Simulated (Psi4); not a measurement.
# BHSClF (SMILES FB(S)Cl) at PBE0/cc-pV(Q+d)Z (density fitting, sweep point 6)

Aim: the vertical ionisation energy of BHSClF at PBE0/cc-pV(Q+d)Z (density fitting, sweep point 6), from 2 runs. 

The calculation is run with Psi4 1.11.

## Step 1: The structure to begin with

BHSClF: 5 atoms, total charge 0, spin state singlet. SMILES: `FB(S)Cl`. Geometry: relaxed at PBE0-D4/def2-TZVP. This is one conformer, not always the lowest.

Bond lengths: F1–B2 1.319 Å, B2–S3 1.794 Å, B2–Cl4 1.749 Å, S3–H5 1.344 Å. Angles: F1–B2–S3 121.9°, F1–B2–Cl4 118.8°, S3–B2–Cl4 119.3°, B2–S3–H5 95.1°.

## Step 2: A single-point energy at PBE0/cc-pV(Q+d)Z (density fitting, sweep point 6)

bclfhs.inp reads:

```
memory 1.6 GB

molecule system {
  0 1
  F     -0.530000    -1.166500     0.714900
  B     -0.425100    -0.151000    -0.119600
  S      1.059600     0.851000    -0.211000
  Cl    -1.776300     0.224400    -1.165000
  H      1.721700     0.168500     0.739200
  symmetry c1
}

set basis cc-pV(Q+d)Z
set puream true
set scf_type df
set dft_radial_points 99
set dft_spherical_points 590

e = energy("pbe0")
print_variables()
```

Command:

```bash
psi4 -n 1 bclfhs.inp bclfhs.out
```

bclfhs.out:

```text
[...]
  Running in c1 symmetry.
[...]
  Nuclear repulsion =  184.437112351664581
[...]
  Multiplicity = 1
[...]
  Nalpha       = 24
  Nbeta        = 24
[...]
    Number of basis functions: 268
[...]
   @DF-RKS iter   1:  -983.40614620506722   -2.03083e-01   1.95460e-03 DIIS/ADIIS
[...]
   @DF-RKS iter   8:  -983.50430113855396   -1.54366e-07   2.40344e-07 DIIS
[...]
    Orbital Energies [Eh]
    ---------------------
    Doubly Occupied:
       1A   -101.747904     2A    -89.077224     3A    -24.799481
       4A     -9.552543     5A     -8.036129     6A     -7.285645
       7A     -7.281315     8A     -7.280062     9A     -6.909605
      10A     -5.973135    11A     -5.969520    12A     -5.967226
      13A     -1.274130    14A     -0.879733    15A     -0.787170
      16A     -0.594208    17A     -0.517276    18A     -0.506045
      19A     -0.505335    20A     -0.425671    21A     -0.375349
      22A     -0.373155    23A     -0.352228    24A     -0.309009
[...]
  @DF-RKS Final Energy:  -983.50430113855396
   => Energetics <=
    Nuclear Repulsion Energy =            184.4371123516645810
    One-Electron Energy =               -1725.6823448291406748
    Two-Electron Energy =                 609.4778560320788756
    DFT Exchange-Correlation Energy =     -51.7369246931567872
    Empirical Dispersion Energy =           0.0000000000000000
    VV10 Nonlocal Energy =                  0.0000000000000000
    Total Energy =                       -983.5043011385539558
[...]
 Multipole Moments:
 ------------------------------------------------------------------------------------
     Multipole            Electronic (a.u.)      Nuclear  (a.u.)        Total (a.u.)
 ------------------------------------------------------------------------------------
 L = 1.  Multiply by 2.5417464519 to convert [e a0] to [Debye]
 Dipole X            :         -2.9764216            3.3949842            0.4185626
 Dipole Y            :         -1.4081494            1.4345763            0.0264269
 Dipole Z            :         -0.3439692            0.5429553            0.1989861
 Magnitude           :                                                    0.4642073
[...]
```

Wall time 20 s (1 thread of AMD EPYC 9R45 (Zen 5), shared host); peak memory 1.4 GiB.

## Step 3: The doublet cation at the same level

job.in reads:

```
memory 1600 mb

molecule {
  1 2
  F     -0.530000    -1.166500     0.714900
  B     -0.425100    -0.151000    -0.119600
  S      1.059600     0.851000    -0.211000
  Cl    -1.776300     0.224400    -1.165000
  H      1.721700     0.168500     0.739200
  units angstrom
  symmetry c1
}

set globals {
  reference            uks
  puream               true
  scf_type             df
  dft_radial_points    99
  dft_spherical_points 590
  maxiter              150
}

energy('pbe0/cc-pV(Q+d)Z')
print_variables()
```

Command:

```bash
psi4 -i job.in -o job.out -n 1
```

job.out:

```text
[...]
  Running in c1 symmetry.
[...]
  Nuclear repulsion =  184.437112351664581
[...]
  Multiplicity = 2
[...]
  Nalpha       = 24
  Nbeta        = 23
[...]
    Number of basis functions: 268
[...]
   @DF-UKS iter   1:  -983.04905173793099    1.54011e-01   1.62470e-03 DIIS/ADIIS
[...]
   @DF-UKS iter  10:  -983.11046778743457   -3.39125e-07   9.54678e-07 DIIS
[...]
   @S^2 Observed:                7.597581479E-01
[...]
    Orbital Energies [Eh]
    ---------------------
    Alpha Occupied:
       1A   -101.981720     2A    -89.410424     3A    -25.010442
       4A     -9.783622     5A     -8.365481     6A     -7.516047
       7A     -7.516040     8A     -7.509690     9A     -7.145821
      10A     -6.308703    11A     -6.298532    12A     -6.294827
      13A     -1.481242    14A     -1.115092    15A     -1.086153
      16A     -0.807344    17A     -0.767347    18A     -0.731082
      19A     -0.715323    20A     -0.678617    21A     -0.640373
      22A     -0.624636    23A     -0.589335    24A     -0.568522
    Alpha Virtual:
      25A     -0.264843    26A     -0.239650    27A     -0.184552
[...]
  @DF-UKS Final Energy:  -983.11046778743457
   => Energetics <=
    Nuclear Repulsion Energy =            184.4371123516645810
    One-Electron Energy =               -1713.5112943273002202
    Two-Electron Energy =                 597.4516058368195672
    DFT Exchange-Correlation Energy =     -51.4878916486185005
    Empirical Dispersion Energy =           0.0000000000000000
    VV10 Nonlocal Energy =                  0.0000000000000000
    Total Energy =                       -983.1104677874345725
[...]
 Multipole Moments:
 ------------------------------------------------------------------------------------
     Multipole            Electronic (a.u.)      Nuclear  (a.u.)        Total (a.u.)
 ------------------------------------------------------------------------------------
 L = 1.  Multiply by 2.5417464519 to convert [e a0] to [Debye]
 Dipole X            :         -1.7275499            3.3949842            1.6674342
 Dipole Y            :         -0.7109200            1.4345763            0.7236563
 Dipole Z            :         -0.2930550            0.5429553            0.2499002
 Magnitude           :                                                    1.8347930
[...]
```

Run time: 40 s. Hardware: 1 thread of AMD EPYC 9R45 (Zen 5), shared host; peak memory 1.4 GiB.

## Step 4: Results

Level: PBE0/cc-pV(Q+d)Z (density fitting, sweep point 6).

| quantity | value |
| --- | --- |
| singlet BHSClF: total energy | -983.50430 Eh |
| singlet BHSClF: dipole moment | 1.18 D |
| singlet BHSClF: HOMO energy | -8.41 eV |
| singlet BHSClF: LUMO energy | -0.72 eV |
| singlet BHSClF: HOMO–LUMO gap | 7.69 eV |
| doublet cation: total energy | -983.11047 Eh |
| doublet cation: HOMO energy (highest over α and β) | -15.38 eV |
| doublet cation: LUMO energy (lowest over α and β) | -12.97 eV |
| doublet cation: ⟨S²⟩ | 0.760 |
| vertical ionisation energy (to the doublet cation) | 10.717 eV |

**Reading.** The vertical ionisation energy comes to 10.72 eV (247 kcal/mol). The negative HOMO energy of the first species, 8.41 eV, lies 2.31 eV below that difference.
